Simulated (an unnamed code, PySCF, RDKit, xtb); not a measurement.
# Solving C2LiSe+, step by step, part 2 of 2

Only the formula C2LiSe+ is given (charge +1). Aim: find the structure of lowest free energy at 298.15 K, then its properties.

xtb, the unnamed code and PySCF; isolated molecules. Earlier steps stand in the parts before.

## 13. Frequencies after a tight-binding relaxation (GFN2-xTB)

start.xyz reads:

```xyz
4
c802t
C      0.000000     0.000000    -0.714586
C      0.000000     0.000000     0.559272
Li     0.000000     0.000000     2.574759
Se     0.000000     0.000000    -2.419445
```

The run is started by

```
$ xtb start.xyz --gfn 2 --ohess tight --chrg 1 --uhf 2
```

What it wrote (excerpt; [...] marks lines left out):

```text
* xtb version 6.7.1
[...]
          :  # basis functions                  22          :
[...]
          :  # electrons                        14          :
[...]
          :  Hamiltonian                  GFN2-xTB          :
[...]
          :  net charge                          1          :
          :  unpaired electrons                  2          :
[...]
   *** convergence criteria satisfied after 13 iterations ***
[...]
   *** GEOMETRY OPTIMIZATION CONVERGED AFTER 5 ITERATIONS ***
[...]
   *** convergence criteria satisfied after 3 iterations ***
[...]
         ::                     SUMMARY                     ::
         :::::::::::::::::::::::::::::::::::::::::::::::::::::
         :: total energy              -7.175490151659 Eh    ::
         :: gradient norm              0.000234103541 Eh/a0 ::
         :: HOMO-LUMO gap              4.503976655133 eV    ::
         ::.................................................::
         :: SCC energy                -7.285920582599 Eh    ::
         :: -> isotropic ES            0.107277511741 Eh    ::
         :: -> anisotropic ES         -0.005871677863 Eh    ::
         :: -> anisotropic XC          0.003887078523 Eh    ::
         :: -> dispersion             -0.002009880858 Eh    ::
         :: repulsion energy           0.110430430941 Eh    ::
         :: add. restraining           0.000000000000 Eh    ::
         :: total charge               0.999999999931 e     ::
         :::::::::::::::::::::::::::::::::::::::::::::::::::::
[...]
         8        1.0000           -0.5583945             -15.1947 (HOMO)
         9                         -0.3928766             -10.6907 (LUMO)
[...]
     #   Z          covCN         q      C6AA      α(0)
     1   6          1.964     0.013    30.735     8.953
     2   6          1.755    -0.157    35.762     9.671
     3   3          0.766     0.647    39.441    20.141
     4  34          0.992     0.497   211.464    25.484
[...]
molecular dipole:
                 x           y           z       tot (Debye)
 q only:        0.000       0.000       0.660
   full:        0.000       0.000       1.046       2.659
molecular quadrupole (traceless):
[...]
          | TOTAL ENERGY               -7.175490151809 Eh   |
          | TOTAL ENTHALPY             -7.160907509688 Eh   |
          | TOTAL FREE ENERGY          -7.193506325343 Eh   |
          | GRADIENT NORM               0.000233270605 Eh/α |
[...]
```

## 14. Electronic excitations (TD-PBE0/def2-SVPD)

job.py reads:

```python
from pyscf import gto, dft, tdscf

mol = gto.M(
    atom=[
    ('C', (0.000000, 0.000000, -0.714586)),
    ('C', (0.000000, 0.000000, 0.559272)),
    ('Li', (0.000000, 0.000000, 2.574759)),
    ('Se', (0.000000, 0.000000, -2.419445)),
],
    max_memory=3100,
    spin=2,
    verbose=3,
    basis='def2-svpd',
    charge=1,
)

calc0 = dft.UKS(mol, xc='pbe0')
calc0 = calc0.density_fit(auxbasis='def2-universal-jkfit')
calc0.max_cycle = 100
calc0.grids.level = 2
calc0.kernel()
if not calc0.converged:
    calc0 = calc0.newton().run(calc0.mo_coeff, calc0.mo_occ)

e_tot = calc0.e_tot
print('E = %.10f Eh' % e_tot)

td = tdscf.TDA(calc0)
td.nstates = 5
td.kernel()
td.analyze()
roots = td.e * 27.211386
osc = td.oscillator_strength()
print('state   eV      nm      f')
for i, (w, f) in enumerate(zip(roots, osc), 1):
    print('%3d %9.4f %8.1f %9.5f' % (i, w, 1239.842 / w, f))
```

The run is started by

```
$ OMP_NUM_THREADS=2 python job.py
```

What it wrote:

```text
WARN: HOMO -0.251581937137847 >= LUMO -0.251581937137849

converged SCF energy = -2484.19391445269  <S^2> = 2.042064  2S+1 = 3.0279128
E = -2484.1939144527 Eh
Excitation energies (eV)
[2.91439584 2.91439915 3.06143216 3.17180559 3.17180559]

** Excitation energies and oscillator strengths **
state   eV      nm      f
  1    2.9144    425.4   0.00000
  2    2.9144    425.4   0.00000
  3    3.0614    405.0   0.00000
  4    3.1718    390.9   0.00722
  5    3.1718    390.9   0.00722
```

The roots found:

```tsv
excited state	energy (eV)	strength
1	2.914	0.0000
2	2.914	0.0000
3	3.061	0.0000
4	3.172	0.0072
5	3.172	0.0072
```

## 15. One electron fewer at the same geometry (PBE0/def2-TZVPD)

input.yaml reads:

```yaml
crystal:
  periodic: [false, false, false]
  atoms:
    - {symbol: C, position_ang: [0.000000, 0.000000, -0.714586]}
    - {symbol: C, position_ang: [0.000000, 0.000000, 0.559272]}
    - {symbol: Li, position_ang: [0.000000, 0.000000, 2.574759]}
    - {symbol: Se, position_ang: [0.000000, 0.000000, -2.419445]}
basis:
  gaussian:
    orbitals: def2-TZVPD
total_charge: 2
magnetization:
  spin_polarized: true
  initial_magnetization: 1
hamiltonian:
  xc: {name: PBE0}
```

The run is started by

```
$ dft run input.yaml --threads 2 --pin off --max-ram 4350MiB --events-out events.jsonl --progress --plain --runs-dir runs
```

What it wrote:

```text
Warning: RAYON_NUM_THREADS=2 ignored (pool sized by the plan → 2); use --threads N
[... 2 set-up lines as earlier in the session ...]
  parameter a = 0.25
  parameter kappa = 0.804
  parameter beta = 0.06672455060314922
  exchange = (1 - a)*pbe_x(kappa = kappa, mu = beta*pi^2/3) + a*exact_x
  correlation = pbe_c(beta = beta)
966 factors; their error is unknown
mean field evaluation 1: about -67561.5791 eV, gradient 7.4e1 eV
mean field evaluation 2: about -67398.9558 eV, gradient 1.5e2 eV
mean field evaluation 4: about -67589.6634 eV, gradient 2.5e1 eV
mean field evaluation 8: about -67593.5068 eV, gradient 1.7e-1 eV
mean field evaluation 16: about -67593.8077 eV, gradient 4.5e-2 eV
mean field evaluation 32: about -67593.8079 eV, gradient 2.6e-5 eV
mean field -67593.80790284 eV, -2484.0266237007 hartree, gradient 2.6e-5 eV, S^2 0.838783; 3 other end points of the search recorded, 0 dependent functions left out
reference -67593.80792628 eV, -2484.0266245623 hartree; 24, 23 occupied and 124, 125 virtual orbitals, 966 factors
Total energy: -67593.80792628 eV, -2484.0266245623 hartree
```

Run time: 13 s. Hardware: 2 threads of Arm Neoverse V2, shared host; peak memory 0.56 GiB.

Difference from the parent: 14.88 eV. Only this spin of the product was run; a higher spin can lie lower.

## 16. One electron more at the same geometry (PBE0/def2-TZVPD)

input.yaml: that of step 15 with these lines changed.

```diff
@@ -10,3 +10,2 @@
     orbitals: def2-TZVPD
-total_charge: 2
 magnetization:
@@ -16 +15,3 @@
   xc: {name: PBE0}
+scf:
+  lower_state_search: "off"
```

The run is started by

```
$ dft run input.yaml --threads 2 --pin off --max-ram 4350MiB --events-out events.jsonl --progress --plain --runs-dir runs
```

What it wrote (excerpt; [...] marks lines left out):

```text
Warning: RAYON_NUM_THREADS=2 ignored (pool sized by the plan → 2); use --threads N
[... 2 set-up lines as earlier in the session ...]
[...]
966 factors; their error is unknown
[...]
mean field -67615.65969570 eV, -2484.8296622769 hartree, gradient 5.5e-6 eV, S^2 0.766909; 0 other end points of the search recorded, 0 dependent functions left out
reference -67615.65975069 eV, -2484.8296642976 hartree; 25, 24 occupied and 123, 124 virtual orbitals, 966 factors
Total energy: -67615.65975069 eV, -2484.8296642976 hartree
Checks for a lower state left out: stability, starts, cluster_reference, orbital_swaps, neighbouring_geometries, increment
```

It took 3.3 s on 2 threads of Arm Neoverse V2, shared host.

Parent less the species with the added electron: 6.97 eV.

## 17. The singlet at the same geometry (PBE0/def2-TZVPD)

input.yaml: that of step 16 with these lines changed.

```diff
@@ -8,10 +8,4 @@
 basis:
-  gaussian:
-    orbitals: def2-TZVPD
-magnetization:
-  spin_polarized: true
-  initial_magnetization: 1
-hamiltonian:
-  xc: {name: PBE0}
-scf:
-  lower_state_search: "off"
+  gaussian: {orbitals: def2-TZVPD}
+total_charge: 1
+hamiltonian: {xc: pbe0}
```

The run is started by

```
$ dft run input.yaml --threads 2 --pin off --max-ram 4350MiB --events-out events.jsonl --progress --plain --runs-dir runs
```

What it wrote (excerpt; [...] marks lines left out):

```text
Warning: RAYON_NUM_THREADS=2 ignored (pool sized by the plan → 2); use --threads N
[... 7 set-up lines as earlier in the session ...]
966 factors; their error is unknown
mean field evaluation 1: about -67584.6562 eV, gradient 9.0e1 eV
mean field evaluation 2: about -67415.6326 eV, gradient 1.9e2 eV
mean field evaluation 4: about -67605.2663 eV, gradient 2.7e1 eV
mean field evaluation 8: about -67607.3700 eV, gradient 9.1e-2 eV
mean field evaluation 16: about -67607.6626 eV, gradient 4.0e-5 eV
mean field evaluation 32: about -67607.6626 eV, gradient 1.2e-5 eV
mean field -67607.66264095 eV, -2484.5357759353 hartree, gradient 4.0e-5 eV, S^2 0.000000; 2 other end points of the search recorded, 0 dependent functions left out
reference -67607.66266893 eV, -2484.5357769634 hartree; 24, 24 occupied and 124, 124 virtual orbitals, 966 factors
Total energy: -67607.66266893 eV, -2484.5357769634 hartree
```

It took 4.8 s on 2 threads of Arm Neoverse V2, shared host.

It lies 1.03 eV above the triplet.

## 18. Stability of the SCF solution (PBE0/def2-SVP)

input.py reads:

```python
from pyscf import gto, dft

mol = gto.M(
    atom=[
    ('C', (0.000000, 0.000000, -0.714586)),
    ('C', (0.000000, 0.000000, 0.559272)),
    ('Li', (0.000000, 0.000000, 2.574759)),
    ('Se', (0.000000, 0.000000, -2.419445)),
],
    max_memory=3100,
    spin=2,
    charge=1,
    basis='def2-svp',
    verbose=3,
)

mf = dft.UKS(mol)
mf.xc = 'pbe0'
mf = mf.density_fit(auxbasis='def2-universal-jkfit')
mf.max_cycle = 100
mf.grids.level = 3
mf.kernel()
if not mf.converged:
    mf = mf.newton().run(mf.mo_coeff, mf.mo_occ)

e_tot = mf.e_tot
print('E = %.10f Eh' % e_tot)
mo_i, mo_e, stable_i, stable_e = mf.stability(internal=True, external=True, return_status=True)
print('stable: internal', stable_i, 'external', stable_e)
```

The run is started by

```
$ OMP_NUM_THREADS=2 python input.py
```

What it wrote:

```text
WARN: HOMO -0.25176502991957 >= LUMO -0.251765029919574

converged SCF energy = -2484.19117812773  <S^2> = 2.0412043  2S+1 = 3.0273449
E = -2484.1911781277 Eh
<class 'pyscf.df.df_jk.DFUKS'> wavefunction is stable in the internal stability analysis
<class 'pyscf.df.df_jk.DFUKS'> wavefunction is stable in the real -> complex stability analysis
<class 'pyscf.df.df_jk.DFUKS'> wavefunction has an UHF/UKS -> GHF/GKS instability
stable: internal True external False
```

The stability test raises a flag; for an open shell a flag towards a general spinor solution can be the free rotation of the spin.

## 19. Results

This closing draws on all 2 parts.

```
                                                    quantity                                                                   value
                                      lowest structure found                                           [Li][C+]=C=[Se], triplet, C∞v
                                               next finalist                     [Li][C+]=C=[Se], singlet, 17.3 kcal/mol higher in G
                   share at equilibrium, among the finalists                                                                 100.0 %
                                                      funnel  21 starts, 2 minima at GFN2-xTB, 4 screening runs, 3 relaxed, 3 ranked
harmonic wavenumbers, lowest and highest (PBE0-D4/def2-TZVP)                                                       125 and 1795 cm⁻¹
                         rotational constants, same geometry                                                            0.07042 cm⁻¹
        HOMO energy (highest over α and β) (PBE0/def2-TZVPD)                                                               -12.50 eV
         LUMO energy (lowest over α and β) (PBE0/def2-TZVPD)                                                                -9.05 eV
                       lowest excitation (TD-PBE0/def2-SVPD)                                                     2.91 eV (f = 0.000)
vertical ionisation energy (to the doublet ion of charge +2)                                                                14.88 eV
              vertical recombination energy (electron added)                                                                 6.97 eV
                               vertical singlet less triplet                                                                +1.03 eV
```

`[Li][C+]=C=[Se]` comes out lowest. Among the finalists first place is clear (17.3 kcal/mol); structures outside the list aren't covered. PBE0-D4/def2-TZVP, HF/def2-TZVPP and MP2/def2-TZVPP already put its bonding pattern lowest among the structures in one piece. The closed-shell singlet of the same pattern is poorly described by one determinant, so the gap to it is too large. The stability test raises a flag; for an open shell a flag towards a general spinor solution can be the free rotation of the spin. Lowest found is not proven lowest: the search is finite, and each finalist counts with one conformer. Bonds to the alkali or alkaline-earth atom are largely ionic, and its place along soft bends is ill-defined.
